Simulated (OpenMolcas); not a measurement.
# A workflow on C6H12O (cyclohexanol)

We compute the energy (HF/ANO-S-VDZ), then a single-point energy (CASSCF(10,10)/ANO-S-VDZ), then the energy (CASPT2(10,10)/ANO-S-VDZ) of C6H12O (cyclohexanol). 

The calculation is run with OpenMolcas 26.06.

### Step 1. The molecule

C6H12O: 19 atoms, total charge 0, spin state singlet. As SMILES, `OC1CCCCC1`. Geometry: relaxed at GFN2-xTB. This is one conformer, not always the lowest.

Some bond lengths: O1–C2 1.414 Å, C2–C3 1.527 Å, C3–C4 1.524 Å, C4–C5 1.526 Å, C5–C6 1.526 Å, C2–C7 1.531 Å, C6–C7 1.526 Å, O1–H8 0.963 Å, C2–H9 1.105 Å, C3–H10 1.091 Å, C3–H11 1.091 Å, C4–H12 1.093 Å, C4–H13 1.091 Å, C5–H14 1.092 Å, C5–H15 1.092 Å, C6–H16 1.092 Å. Some angles: O1–C2–C3 107.6°, O1–C2–C7 111.9°, C3–C2–C7 110.0°, C2–C3–C4 110.8°, C3–C4–C5 110.6°, C4–C5–C6 110.4°, C5–C6–C7 110.5°, C2–C7–C6 110.6°, O1–C2–H9 109.4°, C3–C2–H9 109.0°.

### Step 2. A single-point energy at HF/ANO-S-VDZ (RICD fitting) (run 1)

coord.xyz

```xyz
19

O     -1.919450    -0.827710     1.551650
C     -1.159620    -0.251400     0.507660
C     -0.340700    -1.366920    -0.138630
C      0.519980    -0.818700    -1.271130
C      1.443060     0.282580    -0.757760
C      0.628600     1.400960    -0.114960
C     -0.230500     0.852330     1.020130
H     -2.383700    -0.127250     2.021990
H     -1.840350     0.178360    -0.248730
H      0.288760    -1.817650     0.630500
H     -1.020340    -2.136330    -0.506480
H     -0.125630    -0.414080    -2.054280
H      1.109550    -1.626820    -1.707660
H      2.129290    -0.136070    -0.018320
H      2.039120     0.682980    -1.580230
H      1.294590     2.176040     0.269570
H     -0.017250     1.858030    -0.868800
H      0.408110     0.434000     1.801610
H     -0.823530     1.657650     1.463860
```

step1.inp

```
* C6H12O Hartree-Fock
>>> EXPORT MOLCAS_PRINT=2

&GATEWAY
  Coord=coord.xyz
  Basis=ANO-S-VDZ
  Group=NoSym
  RICD

&SEWARD

&SCF
  PrOrbitals=1 1
```

Started as:

```
$ export MOLCAS_MEM=1860
$ pymolcas step1.inp > step1.log
```

The log of the run:

```text
--- Start Module: gateway ---
[...]
--- Stop Module: gateway /rc=_RC_ALL_IS_WELL_ ---
--- Start Module: seward ---
[...]
      Basis functions           87
--- Stop Module: seward /rc=_RC_ALL_IS_WELL_ ---
--- Start Module: scf ---
[...]
       Convergence after  11 Iterations
[...]
::    Total SCF energy                               -308.9564628734
[...]
      Total spin, S                                     0.0000000000
[...]
      Total electronic charge=   56.000000
      Total            charge=   -0.000000
[...]
      Dipole Moment (debye):
      Origin of the operator (angstrom)=   -0.1929   -0.1131    0.1495
                   X=  5.9090E-01               Y=  2.2592E+00               Z= -7.9039E-01           Total=  2.4653E+00
      Quadrupole Moment (debye*angstrom):
[...]
--- Stop Module: scf /rc=_RC_ALL_IS_WELL_ ---
[...]
```

Run time: 3.6 s. Hardware: 1 thread of Arm Neoverse V1, shared host; peak memory 0.083 GiB.

### Step 3. The energy at CASSCF(10,10)/ANO-S-VDZ (RICD fitting) (run 2)

coord.xyz is that of step 2.

step2.input

```
&GATEWAY
Coord=coord.xyz
Basis=ANO-S-VDZ
Group=NoSym
RICD
&SEWARD
&RASSCF
FileOrb=$CurrDir/step1.ScfOrb
Spin=1
Nactel=10 0 0
Inactive=23
Ras2=10
OrbListing=Nothing
OrbAppear=Compact
```

Started as:

```
$ export MOLCAS_MEM=1860
$ pymolcas step2.input > step2.log
```

The log of the run:

```text
--- Start Module: gateway ---
[...]
--- Stop Module: gateway /rc=_RC_ALL_IS_WELL_ ---
--- Start Module: seward ---
[...]
      Basis functions           87
--- Stop Module: seward /rc=_RC_ALL_IS_WELL_ ---
--- Start Module: rasscf ---
[...]
      Number of active orbitals                 10
[...]
      Spin quantum number                      0.0
[...]
      Active orbitals                           10
[...]
      Number of CSFs                         19404
[...]
      Number of root(s) required                 1
[...]
      Convergence after 29 iterations
[...]
      printout of CI-coefficients larger than  0.05 for root  1
      energy=    -309.051937
      conf/sym  1111111111     Coeff  Weight
             1  2222200000  -0.97413 0.94892
            85  2u22d000ud  -0.06360 0.00405
           102  2220220000   0.05423 0.00294
           105  22202u0d00  -0.06467 0.00418
           216  2022200020   0.06975 0.00486
           239  0222202000   0.10329 0.01067
      Natural orbitals and occupation numbers for root  1
      sym 1:   1.976420   1.977093   1.983474   1.980386   1.978234   0.019781   0.023496   0.019604   0.021273   0.020240
      ************************************************************************************************************************
      *                                                    Final results                                                     *
[...]
::    RASSCF root number  1 Total energy:   -309.05193699
[...]
      Total electronic charge=   56.000000
      Total            charge=   -0.000000
[...]
      Dipole Moment (debye):
      Origin of the operator (angstrom)=   -0.1929   -0.1131    0.1495
                   X=  6.6755E-01               Y=  2.2241E+00               Z= -8.6176E-01           Total=  2.4769E+00
      Quadrupole Moment (debye*angstrom):
[...]
--- Stop Module: rasscf /rc=_RC_ALL_IS_WELL_ ---
[...]
```

Run time: 13 s. Hardware: 1 thread of Arm Neoverse V1, shared host; peak memory 0.083 GiB.

### Step 4. The energy at CASPT2(10,10)/ANO-S-VDZ (RICD fitting, ipea shift 0.25 Eh, pt2 variant SS) (run 3)

coord.xyz is that of step 3.

step3.inp

```
* C6H12O CASPT2
&GATEWAY
Coord = coord.xyz
Basis = ANO-S-VDZ
Group = NoSym
RICD
&SEWARD
&RASSCF
FileOrb = $CurrDir/step2.RasOrb
Spin = 1
Nactel = 10 0 0
Inactive = 23
Ras2 = 10
OrbListing = Nothing
OrbAppear = Compact
&CASPT2
Imaginary = 0.2
```

Started as:

```
$ export MOLCAS_MEM=1860
$ pymolcas step3.inp > step3.log
```

The log of the run:

```text
--- Start Module: gateway ---
[...]
--- Stop Module: gateway /rc=_RC_ALL_IS_WELL_ ---
[...]
      Basis functions           87
[...]
--- Start Module: rasscf ---
[...]
      Number of active orbitals                 10
[...]
      Spin quantum number                      0.0
[...]
      Active orbitals                           10
[...]
      Number of CSFs                         19404
[...]
      Number of root(s) required                 1
[...]
      Convergence after  6 iterations
[...]
      printout of CI-coefficients larger than  0.05 for root  1
      energy=    -309.051937
      conf/sym  1111111111     Coeff  Weight
             1  2222200000   0.97413 0.94892
            85  2u22d000ud   0.06360 0.00404
           102  2220220000  -0.05431 0.00295
           105  22202u0d00   0.06465 0.00418
           216  2022200020  -0.06975 0.00486
           239  0222202000  -0.10329 0.01067
      Natural orbitals and occupation numbers for root  1
      sym 1:   1.976421   1.977093   1.983474   1.980386   1.978233   0.019780   0.023495   0.019604   0.021273   0.020240
      ************************************************************************************************************************
      *                                                    Final results                                                     *
[...]
::    RASSCF root number  1 Total energy:   -309.05193699
[...]
      Total electronic charge=   56.000000
      Total            charge=   -0.000000
[...]
      Dipole Moment (debye):
      Origin of the operator (angstrom)=   -0.1929   -0.1131    0.1495
                   X=  6.6757E-01               Y=  2.2241E+00               Z= -8.6173E-01           Total=  2.4769E+00
      Quadrupole Moment (debye*angstrom):
[...]
--- Stop Module: rasscf /rc=_RC_ALL_IS_WELL_ ---
[...]
--- Start Module: caspt2 ---
[...]
      E2 (Variational):          -0.5310199634
      Total energy:            -309.5829569550
[...]
      Reference weight:           0.83096
[...]
::    CASPT2 Root  1     Total energy:   -309.58295695
[...]
--- Stop Module: caspt2 /rc=_RC_ALL_IS_WELL_ ---
[...]
```

Run time: 17 s. Hardware: 1 thread of Arm Neoverse V1, shared host; peak memory 0.083 GiB.

### Step 5. Results

| quantity | value |
| --- | --- |
| run 1, HF/ANO-S-VDZ: total energy | -308.95646 Eh |
| run 1, HF/ANO-S-VDZ: dipole moment | 2.47 D |
| run 1, HF/ANO-S-VDZ: HOMO energy | -11.60 eV |
| run 1, HF/ANO-S-VDZ: LUMO energy | 3.34 eV |
| run 1, HF/ANO-S-VDZ: HOMO–LUMO gap | 14.94 eV |
| run 2, CASSCF(10,10)/ANO-S-VDZ: total energy | -309.05194 Eh |
| run 2, CASSCF(10,10)/ANO-S-VDZ: dipole moment (CASSCF density) | 2.48 D |
| run 3, CASPT2(10,10)/ANO-S-VDZ: total energy | -309.58296 Eh |
| run 3, CASPT2(10,10)/ANO-S-VDZ: dipole moment (CASSCF density) | 2.48 D |

**Reading.** Mulliken charges (run 1, HF/ANO-S-VDZ) run from -0.61 on O1 to +0.36 on H8; they depend strongly on the basis. Mulliken charges (run 3, CASPT2(10,10)/ANO-S-VDZ) of the CASSCF density run from -0.57 on O1 to +0.32 on H8; they depend strongly on the basis.
